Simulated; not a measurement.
# An O vacancy in perovskite SrZrO3, 39 atoms, charge 0

Wanted: path and barrier of the jump (PBEsol and HSE06).

All numbers are computed with an electronic-structure code (PAW, plane waves).

### 1 Starting point

39 atoms (8 Sr, 8 Zr, 23 O); a = 8.260 Å, b = 8.260 Å, c = 8.260 Å, α = 90.00°, β = 90.00°, γ = 90.00°. All atoms were shaken off their sites by about 0.02 Å along each axis. Defect site 1: (0.250, 0.250, 0.500).

Steps to follow: (2) PBEsol relaxation at the single k point (¼, ¼, ¼), on 1 × NVIDIA GB200 with 8 threads of Arm Neoverse-V2; (3) HSE06 single point at the single k point (¼, ¼, ¼), on 1 × NVIDIA GB200 with 8 threads of Arm Neoverse-V2; (4) PBEsol band at the single k point (¼, ¼, ¼), on 1 × NVIDIA GB200 with 8 threads of Arm Neoverse-V2; (5) HSE06 single point at the single k point (¼, ¼, ¼), on 1 × NVIDIA GB200 with 8 threads of Arm Neoverse-V2.

### 2 Relaxation of the positions (PBEsol)

The input, in.yaml:

```yaml
crystal:
  lattice:
    - [8.260000, 0.000000, 0.000000]
    - [0.000000, 8.260000, 0.000000]
    - [0.000000, 0.000000, 8.260000]
  atoms:
    - { symbol: Sr, position: [0.999671, 0.994931, 0.003614] }
    - { symbol: Sr, position: [0.998098, 0.002165, 0.500295] }
    - { symbol: Sr, position: [0.995455, 0.498795, 0.002148] }
    - { symbol: Sr, position: [0.997657, 0.494325, 0.497110] }
    - { symbol: Sr, position: [0.500352, 0.997517, 0.997674] }
    - { symbol: Sr, position: [0.500610, 0.999643, 0.498455] }
    - { symbol: Sr, position: [0.494678, 0.500947, 0.001660] }
    - { symbol: Sr, position: [0.499400, 0.502109, 0.498985] }
    - { symbol: Zr, position: [0.251406, 0.247963, 0.249177] }
    - { symbol: Zr, position: [0.248145, 0.253298, 0.748340] }
    - { symbol: Zr, position: [0.246595, 0.752424, 0.252022] }
    - { symbol: Zr, position: [0.254019, 0.750489, 0.749196] }
    - { symbol: Zr, position: [0.751230, 0.250686, 0.252792] }
    - { symbol: Zr, position: [0.753546, 0.249661, 0.750197] }
    - { symbol: Zr, position: [0.748959, 0.747707, 0.246815] }
    - { symbol: Zr, position: [0.749656, 0.751242, 0.751081] }
    - { symbol: O, position: [0.252311, 0.249855, 0.000780] }
    - { symbol: O, position: [0.249699, 0.756324, 0.000993] }
    - { symbol: O, position: [0.248194, 0.749800, 0.502373] }
    - { symbol: O, position: [0.752563, 0.243416, 0.997498] }
    - { symbol: O, position: [0.747617, 0.246352, 0.503804] }
    - { symbol: O, position: [0.750625, 0.751586, 0.999148] }
    - { symbol: O, position: [0.749831, 0.751594, 0.502673] }
    - { symbol: O, position: [0.000117, 0.255415, 0.253362] }
    - { symbol: O, position: [0.999390, 0.250097, 0.746961] }
    - { symbol: O, position: [0.001695, 0.749354, 0.254331] }
    - { symbol: O, position: [0.002331, 0.750586, 0.750265] }
    - { symbol: O, position: [0.499773, 0.247861, 0.251179] }
    - { symbol: O, position: [0.502971, 0.252089, 0.749300] }
    - { symbol: O, position: [0.497542, 0.748557, 0.247205] }
    - { symbol: O, position: [0.496573, 0.748830, 0.748291] }
    - { symbol: O, position: [0.249990, 0.998775, 0.254898] }
    - { symbol: O, position: [0.252302, 0.001047, 0.750752] }
    - { symbol: O, position: [0.249170, 0.501730, 0.245012] }
    - { symbol: O, position: [0.249885, 0.499259, 0.751860] }
    - { symbol: O, position: [0.748734, 0.995708, 0.249109] }
    - { symbol: O, position: [0.750357, 0.000794, 0.750098] }
    - { symbol: O, position: [0.751773, 0.502282, 0.247709] }
    - { symbol: O, position: [0.750569, 0.497497, 0.748696] }
  symmetry: { detect: false }
kpoints:
  mp_grid: { grid: [1, 1, 1], shift: [0.25, 0.25, 0.25] }
hamiltonian:
  xc: pbesol
scf:
  occupations: { method: fermi_dirac, width: 0.01 }
relax:
  f_tol: 0.03
  max_steps: 80
  escape_saddle: false
  adjacent_minimum: "off"
output:
  forces: true
  eigenvalues: true
  populations: true
```

Run with:

```console
$ dft run in.yaml --threads 8 --pin off --max-ram 118750MiB --runs-dir r --events-out ev --progress --plain --backend cuda --devices 0, --max-vram 170GiB
```

From the report of the run (the log itself wasn't saved):

```tsv
item	value
plane waves	11067
k points	1
bands	196
electrons	314
SCF iterations of the last step	8
free energy (eV)	-73935.6199
E at zero smearing (eV)	-73935.6199
Fermi energy (eV)	12.052
largest force (eV/Å)	0.036 on atom 9
```

It took 4.3 s on 1 × NVIDIA GB200 with 8 threads of Arm Neoverse-V2, shared host; peak host memory 1.7 GiB.

Step by step:

```tsv
accepted step	energy change (eV)	largest force component (eV/Å)	SCF cycles
1	0.000	1.174	7
2	-0.061	0.948	7
3	-0.356	0.287	7
4	-0.721	0.868	7
5	-1.160	0.537	6
6	-1.673	0.177	7
7	-1.929	0.127	8
8	-2.013	0.050	8
9	-2.016	0.027	8
```

Largest shifts, less the median shift:

```tsv
atom	shift (Å)	dx	dy	dz
O17	0.471	-0.270	-0.385	0.005
O37	0.464	-0.245	-0.012	0.394
O36	0.458	0.403	0.031	-0.215
O38	0.452	-0.368	-0.022	0.262
O31	0.444	0.034	-0.323	0.304
O22	0.444	0.288	-0.338	0.014
O19	0.441	0.314	-0.308	-0.015
O20	0.440	0.211	0.385	0.036
```

The shell about the vacant site (Å):

```tsv
atom	before (Å)	after (Å)	own shift (Å)
Zr9	2.072	2.087	0.026
Zr10	2.052	2.095	0.046
O32	2.899	2.687	0.390
O24	2.900	2.754	0.364
O33	2.919	2.795	0.421
O25	2.906	2.796	0.374
Sr6	2.926	2.860	0.149
Sr4	2.901	2.884	0.179
```

Top filled level 11.568 eV, lowest empty level 12.536 eV: 0.97 eV apart at the single k point (¼, ¼, ¼).

### 3 HSE06 on the final geometry

The input, in.yaml:

```yaml
crystal:
  lattice:
    - [8.260000, 0.000000, 0.000000]
    - [0.000000, 8.260000, 0.000000]
    - [0.000000, 0.000000, 8.260000]
  atoms:
    - { symbol: Sr, position: [0.989761, 0.998590, 0.982088] }
    - { symbol: Sr, position: [0.988486, 0.006061, 0.490658] }
    - { symbol: Sr, position: [0.009366, 0.502434, 0.017568] }
    - { symbol: Sr, position: [0.011903, 0.505154, 0.509229] }
    - { symbol: Sr, position: [0.482672, 0.999547, 0.989812] }
    - { symbol: Sr, position: [0.490361, 0.001251, 0.483757] }
    - { symbol: Sr, position: [0.520758, 0.503097, 0.012266] }
    - { symbol: Sr, position: [0.515323, 0.505562, 0.517902] }
    - { symbol: Zr, position: [0.249267, 0.249314, 0.247295] }
    - { symbol: Zr, position: [0.249901, 0.252758, 0.753619] }
    - { symbol: Zr, position: [0.251449, 0.750380, 0.250109] }
    - { symbol: Zr, position: [0.251054, 0.752178, 0.748875] }
    - { symbol: Zr, position: [0.750232, 0.250498, 0.250775] }
    - { symbol: Zr, position: [0.750726, 0.250942, 0.750393] }
    - { symbol: Zr, position: [0.751846, 0.752267, 0.250375] }
    - { symbol: Zr, position: [0.750593, 0.752094, 0.750005] }
    - { symbol: O, position: [0.219411, 0.204536, 0.000358] }
    - { symbol: O, position: [0.216516, 0.785913, 0.998798] }
    - { symbol: O, position: [0.286082, 0.713823, 0.499505] }
    - { symbol: O, position: [0.777948, 0.291339, 0.000733] }
    - { symbol: O, position: [0.723647, 0.210761, 0.500369] }
    - { symbol: O, position: [0.785304, 0.712066, 0.999824] }
    - { symbol: O, position: [0.715572, 0.787857, 0.499585] }
    - { symbol: O, position: [0.002175, 0.289962, 0.280635] }
    - { symbol: O, position: [0.999628, 0.210800, 0.724386] }
    - { symbol: O, position: [0.001488, 0.711260, 0.281338] }
    - { symbol: O, position: [0.000157, 0.790539, 0.715499] }
    - { symbol: O, position: [0.499602, 0.210889, 0.223058] }
    - { symbol: O, position: [0.497506, 0.292337, 0.777439] }
    - { symbol: O, position: [0.501262, 0.787534, 0.213186] }
    - { symbol: O, position: [0.500536, 0.711094, 0.783970] }
    - { symbol: O, position: [0.223174, 0.999847, 0.293738] }
    - { symbol: O, position: [0.295564, 0.000437, 0.723833] }
    - { symbol: O, position: [0.279184, 0.497987, 0.207561] }
    - { symbol: O, position: [0.203111, 0.498274, 0.774084] }
    - { symbol: O, position: [0.797335, 0.000824, 0.222031] }
    - { symbol: O, position: [0.720475, 0.000683, 0.796679] }
    - { symbol: O, position: [0.707081, 0.500993, 0.278324] }
    - { symbol: O, position: [0.777033, 0.500828, 0.706197] }
  symmetry: { detect: false }
kpoints:
  mp_grid: { grid: [1, 1, 1], shift: [0.25, 0.25, 0.25] }
hamiltonian:
  xc: hse06
scf:
  occupations: { method: fermi_dirac, width: 0.01 }
output:
  forces: true
  eigenvalues: true
  populations: true
  eigenstates: { kpoints: [[0.25, 0.25, 0.25]], e_range: [-6.0, 6.0], localisation: true }
```

Run with:

```console
$ dft run in.yaml --threads 8 --pin off --max-ram 118750MiB --runs-dir r --events-out ev --progress --plain --backend cuda --devices 0, --max-vram 170GiB
```

The log of this run was not kept. Its report gave:

```tsv
item	value
plane waves	11067
k points	1
bands	196
electrons	314
SCF iterations	20
outer exchange loops	2
free energy (eV)	-74980.0851
E at zero smearing (eV)	-74980.0851
Fermi energy (eV)	12.284
largest force (eV/Å)	0.128 on atom 9
```

Wall time 6.3 s (1 × NVIDIA GB200 with 8 threads of Arm Neoverse-V2, shared host); peak host memory 2.4 GiB.

Top filled level 11.308 eV, lowest empty level 13.260 eV: 1.95 eV apart at the single k point (¼, ¼, ¼).

The states next to the gap (eigenstates.tsv), from the top filled level:

```tsv
level (eV)	spin	filling	atoms sharing it	main element	its share	largest atom
0.00	both	2.00	7.1	Zr	0.50	Zr10 (0.24)
1.95	both	0.00	16.4	Zr	0.60	Zr10 (0.14)
2.05	both	0.00	17.6	Zr	0.59	Zr10 (0.13)
2.14	both	0.00	18.1	Zr	0.61	Zr16 (0.10)
2.21	both	0.00	16.6	Zr	0.62	Zr15 (0.12)
2.29	both	0.00	17.0	Zr	0.64	Zr11 (0.11)
2.34	both	0.00	16.8	Zr	0.64	Zr16 (0.11)
```

The largest force by HSE06 is 0.13 eV/Å, on Zr9: the geometry is not this level's minimum.

### 4 Elastic band between the two sites

in.yaml: that of step 3 with these lines changed.

```diff
@@ -49,9 +49,49 @@
 hamiltonian:
-  xc: hse06
+  xc: pbesol
 scf:
   occupations: { method: fermi_dirac, width: 0.01 }
-output:
-  forces: true
-  eigenvalues: true
-  populations: true
-  eigenstates: { kpoints: [[0.25, 0.25, 0.25]], e_range: [-6.0, 6.0], localisation: true }
+neb:
+  images: 5
+  f_tol: 0.06
+  max_iterations: 90
+  relax_end_points: true
+  final_atoms:
+    - { symbol: Sr, position: [0.989761, 0.998590, 0.982088] }
+    - { symbol: Sr, position: [0.988486, 0.006061, 0.490658] }
+    - { symbol: Sr, position: [0.009366, 0.502434, 0.017568] }
+    - { symbol: Sr, position: [0.011903, 0.505154, 0.509229] }
+    - { symbol: Sr, position: [0.482672, 0.999547, 0.989812] }
+    - { symbol: Sr, position: [0.490361, 0.001251, 0.483757] }
+    - { symbol: Sr, position: [0.520758, 0.503097, 0.012266] }
+    - { symbol: Sr, position: [0.515323, 0.505562, 0.517902] }
+    - { symbol: Zr, position: [0.249267, 0.249314, 0.247295] }
+    - { symbol: Zr, position: [0.249901, 0.252758, 0.753619] }
+    - { symbol: Zr, position: [0.251449, 0.750380, 0.250109] }
+    - { symbol: Zr, position: [0.251054, 0.752178, 0.748875] }
+    - { symbol: Zr, position: [0.750232, 0.250498, 0.250775] }
+    - { symbol: Zr, position: [0.750726, 0.250942, 0.750393] }
+    - { symbol: Zr, position: [0.751846, 0.752267, 0.250375] }
+    - { symbol: Zr, position: [0.750593, 0.752094, 0.750005] }
+    - { symbol: O, position: [0.219411, 0.204536, 0.000358] }
+    - { symbol: O, position: [0.216516, 0.785913, 0.998798] }
+    - { symbol: O, position: [0.286082, 0.713823, 0.499505] }
+    - { symbol: O, position: [0.777948, 0.291339, 0.000733] }
+    - { symbol: O, position: [0.723647, 0.210761, 0.500369] }
+    - { symbol: O, position: [0.785304, 0.712066, 0.999824] }
+    - { symbol: O, position: [0.715572, 0.787857, 0.499585] }
+    - { symbol: O, position: [0.002175, 0.289962, 0.280635] }
+    - { symbol: O, position: [0.999628, 0.210800, 0.724386] }
+    - { symbol: O, position: [0.001488, 0.711260, 0.281338] }
+    - { symbol: O, position: [0.000157, 0.790539, 0.715499] }
+    - { symbol: O, position: [0.499602, 0.210889, 0.223058] }
+    - { symbol: O, position: [0.497506, 0.292337, 0.777439] }
+    - { symbol: O, position: [0.501262, 0.787534, 0.213186] }
+    - { symbol: O, position: [0.500536, 0.711094, 0.783970] }
+    - { symbol: O, position: [0.250000, 1.250000, 0.500000] }
+    - { symbol: O, position: [0.295564, 0.000437, 0.723833] }
+    - { symbol: O, position: [0.279184, 0.497987, 0.207561] }
+    - { symbol: O, position: [0.203111, 0.498274, 0.774084] }
+    - { symbol: O, position: [0.797335, 0.000824, 0.222031] }
+    - { symbol: O, position: [0.720475, 0.000683, 0.796679] }
+    - { symbol: O, position: [0.707081, 0.500993, 0.278324] }
+    - { symbol: O, position: [0.777033, 0.500828, 0.706197] }
```

Run with:

```console
$ dft run in.yaml --threads 8 --pin off --max-ram 118750MiB --runs-dir r --events-out ev --progress --plain --backend cuda --devices 0, --max-vram 170GiB
```

Only the run's report was kept, not its log:

```tsv
item	value
plane waves	11067
k points	1
bands	196
electrons	314
SCF iterations of the last step	7
free energy (eV)	-73934.1949
E at zero smearing (eV)	-73934.1949
Fermi energy (eV)	12.094
largest force (eV/Å)	0.039 on atom 10
```

It took 18 s on 1 × NVIDIA GB200 with 8 threads of Arm Neoverse-V2, shared host; peak host memory 2.1 GiB.

The converged band, image by image:

```tsv
image	path (Å)	energy (eV)	O32: x	y	z (Å)
0	0.00	0.000	1.845	8.259	2.423
1	0.56	0.224	1.898	8.389	2.747
2	1.13	0.981	1.927	8.663	3.194
3	1.69	1.425	1.958	9.014	3.603
4	2.39	0.806	2.027	9.557	3.951
5	3.10	0.193	2.201	10.155	4.080
6	3.80	-0.018	2.332	10.653	4.101
```

At the highest image the nearest atoms to O32 are Zr9 at 1.93 Å, Sr2 at 2.37 Å, Sr6 at 2.39 Å, O33 at 2.77 Å, Zr10 at 2.88 Å.

The barrier read from these images is 1.43 eV, at the single k point (¼, ¼, ¼) in a cell of 39 atoms.

### 5 Single point with HSE06

The input, in.yaml:

```yaml
crystal:
  lattice:
    - [8.260000, 0.000000, 0.000000]
    - [0.000000, 8.260000, 0.000000]
    - [0.000000, 0.000000, 8.260000]
  atoms:
    - { symbol: Sr, position: [0.992300, 0.002332, 0.978798] }
    - { symbol: Sr, position: [0.971655, 0.997241, 0.492300] }
    - { symbol: Sr, position: [0.015815, 0.492169, 0.010916] }
    - { symbol: Sr, position: [0.009811, 0.514533, 0.509334] }
    - { symbol: Sr, position: [0.489912, 0.001904, 0.993996] }
    - { symbol: Sr, position: [0.501147, 0.994566, 0.502070] }
    - { symbol: Sr, position: [0.513300, 0.487216, 0.005486] }
    - { symbol: Sr, position: [0.515683, 0.511923, 0.518476] }
    - { symbol: Zr, position: [0.248366, 0.246670, 0.261394] }
    - { symbol: Zr, position: [0.246873, 0.243901, 0.750169] }
    - { symbol: Zr, position: [0.254457, 0.740229, 0.247065] }
    - { symbol: Zr, position: [0.251386, 0.750617, 0.751698] }
    - { symbol: Zr, position: [0.749525, 0.252240, 0.248481] }
    - { symbol: Zr, position: [0.750018, 0.251030, 0.745173] }
    - { symbol: Zr, position: [0.749729, 0.752508, 0.247413] }
    - { symbol: Zr, position: [0.751288, 0.747833, 0.753951] }
    - { symbol: O, position: [0.220622, 0.238156, 0.990920] }
    - { symbol: O, position: [0.214596, 0.788645, 0.002671] }
    - { symbol: O, position: [0.286533, 0.724046, 0.499754] }
    - { symbol: O, position: [0.772117, 0.286370, 0.994558] }
    - { symbol: O, position: [0.726946, 0.209601, 0.495402] }
    - { symbol: O, position: [0.785056, 0.711460, 0.000174] }
    - { symbol: O, position: [0.720065, 0.777780, 0.499709] }
    - { symbol: O, position: [0.998683, 0.300181, 0.270855] }
    - { symbol: O, position: [0.999782, 0.206342, 0.718585] }
    - { symbol: O, position: [0.002948, 0.728294, 0.287266] }
    - { symbol: O, position: [0.000756, 0.790726, 0.719481] }
    - { symbol: O, position: [0.497055, 0.216657, 0.218252] }
    - { symbol: O, position: [0.498284, 0.293054, 0.756283] }
    - { symbol: O, position: [0.498369, 0.802366, 0.223506] }
    - { symbol: O, position: [0.501924, 0.703656, 0.782433] }
    - { symbol: O, position: [0.237030, 0.091343, 0.436264] }
    - { symbol: O, position: [0.307514, 0.998178, 0.750849] }
    - { symbol: O, position: [0.281010, 0.509768, 0.201460] }
    - { symbol: O, position: [0.202392, 0.500927, 0.763517] }
    - { symbol: O, position: [0.792247, 0.002534, 0.215826] }
    - { symbol: O, position: [0.716877, 0.998381, 0.785514] }
    - { symbol: O, position: [0.702796, 0.503654, 0.272794] }
    - { symbol: O, position: [0.782038, 0.498753, 0.706196] }
  symmetry: { detect: false }
kpoints:
  mp_grid: { grid: [1, 1, 1], shift: [0.25, 0.25, 0.25] }
hamiltonian:
  xc: hse06
scf:
  occupations: { method: fermi_dirac, width: 0.01 }
output:
  forces: true
  eigenvalues: true
  populations: true
  eigenstates: { kpoints: [[0.25, 0.25, 0.25]], e_range: [-6.0, 6.0], localisation: true }
```

Run with:

```console
$ dft run in.yaml --threads 8 --pin off --max-ram 118750MiB --runs-dir r --events-out ev --progress --plain --backend cuda --devices 0, --max-vram 170GiB
```

Only the run's report was kept, not its log:

```tsv
item	value
plane waves	11067
k points	1
bands	196
electrons	314
SCF iterations	22
outer exchange loops	2
free energy (eV)	-74978.3064
E at zero smearing (eV)	-74978.3064
Fermi energy (eV)	12.340
largest force (eV/Å)	0.339 on atom 9
```

Wall time 6.2 s (1 × NVIDIA GB200 with 8 threads of Arm Neoverse-V2, shared host); peak host memory 2.4 GiB.

Top filled level 11.644 eV, lowest empty level 13.036 eV: 1.39 eV apart at the single k point (¼, ¼, ¼).

Frontier states and how far they spread:

```tsv
level (eV)	spin	filling	atoms sharing it	main element	its share	largest atom
0.00	both	2.00	7.5	Zr	0.46	Zr9 (0.31)
1.39	both	0.00	15.4	Zr	0.46	Zr10 (0.15)
1.69	both	0.00	17.8	Zr	0.58	Zr14 (0.13)
1.79	both	0.00	15.6	Zr	0.61	Zr16 (0.13)
1.85	both	0.00	15.0	Zr	0.61	Zr16 (0.14)
1.96	both	0.00	16.8	Zr	0.63	Zr16 (0.12)
```

### 6 What came out

| level | time | top filled to lowest empty (eV) |
| --- | --- | --- |
| PBEsol, relaxation | 4.3 s (GPU) | 0.97 |
| HSE06 | 6.3 s (GPU) | 1.95 |
| HSE06, at the band's top | 6.2 s (GPU) | 1.39 |

```
                   quantity                             value
                 relaxation  9 recorded steps, 2.02 eV gained
              largest shift                      0.47 Å (O17)
barrier forwards, backwards                     1.43, 1.44 eV
                       jump                       O by 2.96 Å
            band iterations                                11
    top less start by HSE06                           1.78 eV
```

**Reading.** Relaxation gains 2.02 eV, with shifts up to 0.47 Å (O17). The PBEsol barrier is 1.43 eV forwards and 1.44 eV back, about 55 times kT at 300 K. The cell's size and k points aren't converged for it. The top is a first-order saddle. On the same two geometries HSE06 gives 1.78 eV. At the same k points, PBEsol gives a spacing 0.98 eV smaller than the 1.95 eV of HSE06. In a defect cell this spacing can involve defect levels, so it need not be the gap.
